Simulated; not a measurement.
**A workflow on CH4F2NSi (SMILES [CH2][Si](N)(F)F)**

Aim: a series of 122 runs (UB3LYP/def2-SVP, B3LYP/def2-SVP, UPBE/def2-SVP, PBE/def2-SVP, UHF/def2-SVP, HF/def2-SVP, UMP2/def2-SVP, MP2/def2-SVP, and more) of CH4F2NSi and its partners. 

Program for the calculation: unnamed code.

## Step 1: The molecule

CH4F2NSi has 9 atoms, charge 0, and is taken as a doublet. As SMILES, `[CH2][Si](N)(F)F`. The coordinates come from a PBE0-D4/def2-TZVP relaxation. This is one conformer, not always the lowest. The run starts from this shape.

Bond lengths: C1–Si2 1.823 Å, Si2–N3 1.688 Å, Si2–F4 1.594 Å, Si2–F5 1.591 Å, C1–H6 1.085 Å, C1–H7 1.085 Å, N3–H8 1.006 Å, N3–H9 1.007 Å. Some angles: C1–Si2–N3 112.1°, C1–Si2–F4 106.9°, C1–Si2–F5 113.0°, N3–Si2–F4 114.7°, N3–Si2–F5 105.8°, F4–Si2–F5 104.2°, Si2–C1–H6 122.3°, Si2–C1–H7 122.4°, Si2–N3–H8 121.8°, Si2–N3–H9 121.2°.

## Step 2: A structure relaxation at UB3LYP/def2-SVP (paw set gaussian, start density atoms) (run 1)

Contents of molecule.yaml:

```yaml
crystal:
  periodic: [false, false, false]
  atoms:
    - {symbol: C, position_ang: [-0.763100, 1.160900, -0.667300]}
    - {symbol: Si, position_ang: [0.513100, -0.062600, -0.222300]}
    - {symbol: N, position_ang: [0.040900, -1.027100, 1.079700]}
    - {symbol: F, position_ang: [0.867500, -0.865400, -1.552600]}
    - {symbol: F, position_ang: [1.891100, 0.605000, 0.209000]}
    - {symbol: H, position_ang: [-1.341000, 1.694200, 0.079700]}
    - {symbol: H, position_ang: [-0.975600, 1.430100, -1.696400]}
    - {symbol: H, position_ang: [-0.863600, -1.465700, 1.112900]}
    - {symbol: H, position_ang: [0.719500, -1.515700, 1.640200]}
basis:
  gaussian: {orbitals: def2-SVP}
total_charge: 0
magnetization: {spin_polarized: true, initial_magnetization: 1}
hamiltonian: {xc: {name: B3LYP}}
relax: {}
```

Started as:

```sh
$ dft run molecule.yaml --threads 1 --pin off --max-ram 3480MiB --events-out events.jsonl --progress --plain --runs-dir runs
```

The program printed:

```text
Warning: RAYON_NUM_THREADS=1 ignored (pool sized by the plan → 1); use --threads N
The last accepted step is kept in runs//last_step.txt (removed where the run ends without a failure and the disk answers)
[... 71 lines left out ...]
Total energy: -15898.19971457 eV, -584.2480633236 hartree
[... 9 lines left out ...]
Dipole moment:    -0.493407    -0.121925     0.271473 e Å
```

Wall time 72 s (1 thread of Arm Neoverse V1, shared host); peak memory 0.26 GiB.

The path in brief:

| step | energy from the first frame kept (eV) | largest force (eV/Å) |
| --- | --- | --- |
| 1 | 0.0000 | 1.2184 |
| 2 | -0.0377 | 0.6660 |
| 3 | -0.0511 | 0.1017 |
| 4 | -0.0514 | 0.0477 |
| 5 | -0.0518 | 0.0371 |
| 6 | -0.0520 | 0.0168 |
| 7 | -0.0520 | 0.0207 |
| 8 | -0.0520 | 0.0145 |
| 9 | -0.0520 | 0.0048 |

After the run. Bond lengths: C1–Si2 1.834 Å, Si2–N3 1.702 Å, Si2–F4 1.626 Å, Si2–F5 1.623 Å, C1–H6 1.095 Å, C1–H7 1.095 Å, N3–H8 1.014 Å, N3–H9 1.015 Å. Some angles: C1–Si2–N3 112.0°, C1–Si2–F4 107.2°, C1–Si2–F5 113.2°, N3–Si2–F4 114.7°, N3–Si2–F5 106.2°, F4–Si2–F5 103.4°, Si2–C1–H6 122.5°, Si2–C1–H7 122.2°, Si2–N3–H8 121.6°, Si2–N3–H9 121.2°.

## Step 3: The singlet cation: a geometry optimisation at B3LYP/def2-SVP (paw set gaussian, start density atoms) (run 2)

Contents of run.yaml:

```yaml
crystal:
  periodic: [false, false, false]
  atoms:
    - {symbol: C, position_ang: [-0.763100, 1.160900, -0.667300]}
    - {symbol: Si, position_ang: [0.513100, -0.062600, -0.222300]}
    - {symbol: "N", position_ang: [0.040900, -1.027100, 1.079700]}
    - {symbol: F, position_ang: [0.867500, -0.865400, -1.552600]}
    - {symbol: F, position_ang: [1.891100, 0.605000, 0.209000]}
    - {symbol: H, position_ang: [-1.341000, 1.694200, 0.079700]}
    - {symbol: H, position_ang: [-0.975600, 1.430100, -1.696400]}
    - {symbol: H, position_ang: [-0.863600, -1.465700, 1.112900]}
    - {symbol: H, position_ang: [0.719500, -1.515700, 1.640200]}
basis:
  gaussian: {orbitals: def2-SVP}
hamiltonian: {xc: {name: B3LYP}}
relax: {}
total_charge: 1
```

Started as:

```sh
$ dft run run.yaml --threads 1 --pin off --max-ram 3480MiB --events-out events.jsonl --progress --plain --runs-dir runs
```

The program printed, cut to the lines that bear on the results:

```text
Warning: RAYON_NUM_THREADS=1 ignored (pool sized by the plan → 1); use --threads N
[... 1 set-up line as earlier in the session ...]
[... 165 lines left out ...]
Total energy: -15890.49962745 eV, -583.9650903414 hartree
[... 9 lines left out ...]
Dipole moment:    -0.818457     0.216808     0.754061 e Å
```

Run time: 2 min. Hardware: 1 thread of Arm Neoverse V1, shared host; peak memory 0.19 GiB.

Steps, from the record of the run:

| step | energy from the first frame kept (eV) | largest force (eV/Å) |
| --- | --- | --- |
| 1 | 0.0000 | 3.4605 |
| 2 | -0.3332 | 1.8598 |
| 3 | -0.4581 | 0.9917 |
| 4 | -0.5236 | 0.6425 |
| 5 | -0.5655 | 0.3917 |
| 6 | -0.6224 | 0.2980 |
| 7 | -0.6482 | 0.7365 |
| 8 | -0.6910 | 0.9231 |
| 9 | -0.8127 | 0.6609 |
| 10 | -0.9117 | 0.8532 |
| 11 | -1.0157 | 1.0829 |
| 12 | -1.1456 | 1.2433 |
| 13 | -1.3643 | 0.9351 |
| 14 | -1.6581 | 0.8864 |
| 15 | -2.0802 | 1.2214 |
| 16 | -2.3467 | 1.4686 |
| 17 | -2.2723 | 1.6750 |
| 18 | -2.3990 | 0.1647 |
| 19 | -2.4028 | 0.2852 |
| 20 | -2.4044 | 0.0603 |
| 21 | -2.4046 | 0.0564 |
| 22 | -2.4048 | 0.0145 |
| 23 | -2.4048 | 0.0069 |
| 24 | -2.4048 | 0.0013 |

After the run. Bond lengths: C1–Si2 1.806 Å, Si2–N3 1.846 Å, Si2–F4 1.577 Å, Si2–F5 1.577 Å, C1–H6 1.097 Å, C1–H7 1.097 Å, N3–H8 1.028 Å, N3–H9 1.028 Å. Some angles: C1–Si2–N3 51.2°, C1–Si2–F4 122.5°, C1–Si2–F5 122.5°, N3–Si2–F4 113.2°, N3–Si2–F5 113.2°, F4–Si2–F5 114.4°, Si2–C1–H6 121.4°, Si2–C1–H7 121.4°, Si2–N3–H8 122.6°, Si2–N3–H9 122.6°.

Runs 3 to 82 aren't shown in full; the table further down has their settings and results.

## Step 4: SiNH2F2: a single-point energy at USVWN5/def2-SVP (paw set gaussian, start density atoms) (run 83)

Contents of run.yaml:

```yaml
crystal:
  periodic: [false, false, false]
  atoms:
    - {symbol: Si, position_ang: [0.605707, -0.009914, -0.148761]}
    - {symbol: N, position_ang: [0.186792, -1.219912, 1.007390]}
    - {symbol: F, position_ang: [0.535126, -0.713339, -1.613828]}
    - {symbol: F, position_ang: [2.148094, 0.411424, 0.150874]}
    - {symbol: H, position_ang: [-0.667728, -1.756441, 0.877011]}
    - {symbol: H, position_ang: [0.360508, -1.043318, 1.994214]}
basis:
  gaussian:
    orbitals: def2-SVP
magnetization:
  spin_polarized: true
  initial_magnetization: 1
hamiltonian:
  xc: {name: SVWN5}
```

Started as:

```sh
$ dft run run.yaml --threads 1 --pin off --max-ram 3480MiB --events-out events.jsonl --progress --plain --runs-dir runs
```

The program printed:

```text
Warning: RAYON_NUM_THREADS=1 ignored (pool sized by the plan → 1); use --threads N
Functional definition: SVWN5
  name "SVWN5"
  exchange = slater_x
  correlation = vwn5_c
780 factors; their error is unknown
mean field evaluation 1: about -14741.0574 eV, gradient 5.0e1 eV
mean field evaluation 2: about -14702.6550 eV, gradient 9.5e1 eV
mean field evaluation 4: about -14750.0893 eV, gradient 1.1e1 eV
mean field evaluation 8: about -14750.4499 eV, gradient 1.1e-1 eV
mean field evaluation 16: about -14750.4499 eV, gradient 6.9e-6 eV
mean field -14750.44991066 eV, -542.0690360027 hartree, gradient 6.9e-6 eV, S^2 0.750882; 0 other end points of the search recorded, 0 dependent functions left out
reference -14750.44993799 eV, -542.0690370071 hartree; 21, 20 occupied and 49, 50 virtual orbitals, 780 factors
Total energy: -14750.44993799 eV, -542.0690370071 hartree
```

Wall time 1.2 s (1 thread of Arm Neoverse V1, shared host); peak memory 0.1 GiB.

Runs 84 to 123 aren't shown in full; the table further down has their settings and results.

## Step 5: CH4FNSi: the energy at BLYP/def2-SVP (paw set gaussian, start density atoms) (run 124)

Contents of job.yaml:

```yaml
crystal:
  periodic: [false, false, false]
  atoms:
    - {symbol: C, position_ang: [-0.802766, 1.218294, -0.689526]}
    - {symbol: Si, position_ang: [0.318120, 0.197150, 0.055358]}
    - {symbol: N, position_ang: [0.094360, -1.057984, 1.174148]}
    - {symbol: F, position_ang: [1.915114, 0.267709, -0.209285]}
    - {symbol: H, position_ang: [-1.872065, 1.141973, -0.479967]}
    - {symbol: H, position_ang: [-0.483737, 1.981128, -1.401720]}
    - {symbol: H, position_ang: [-0.813386, -1.340066, 1.525050]}
    - {symbol: H, position_ang: [0.865660, -1.589105, 1.561442]}
basis:
  gaussian:
    orbitals: def2-SVP
hamiltonian:
  xc: {name: BLYP}
magnetization:
  spin_polarized: false
  initial_magnetization: 0
```

Started as:

```sh
$ dft run job.yaml --threads 1 --pin off --max-ram 3480MiB --events-out events.jsonl --progress --plain --runs-dir runs
```

The program printed:

```text
Warning: RAYON_NUM_THREADS=1 ignored (pool sized by the plan → 1); use --threads N
Functional definition: BLYP
  name "BLYP"
  parameter beta = 0.0042
  parameter a = 0.04918
  parameter b = 0.132
  parameter c = 0.2533
  parameter d = 0.349
  exchange = b88_x(beta = beta)
  correlation = lyp_c(a = a, b = b, c = c, d = d)
906 factors; their error is unknown
mean field evaluation 1: about -13160.5457 eV, gradient 9.1e1 eV
mean field evaluation 2: about -13124.7728 eV, gradient 1.3e2 eV
mean field evaluation 4: about -13178.2127 eV, gradient 2.3e1 eV
mean field evaluation 8: about -13179.4051 eV, gradient 7.4e-2 eV
mean field evaluation 16: about -13179.3504 eV, gradient 6.2e-5 eV
mean field -13179.35035315 eV, -484.3321921937 hartree, gradient 6.2e-5 eV, S^2 0.000000; 0 other end points of the search recorded, 0 dependent functions left out
reference -13179.35063906 eV, -484.3322027006 hartree; 20, 20 occupied and 60, 60 virtual orbitals, 906 factors
Total energy: -13179.35063906 eV, -484.3322027006 hartree
```

It took 1.7 s on 1 thread of Arm Neoverse V1, shared host; peak memory 0.1 GiB.

(Part 1 of 2 ends here.)
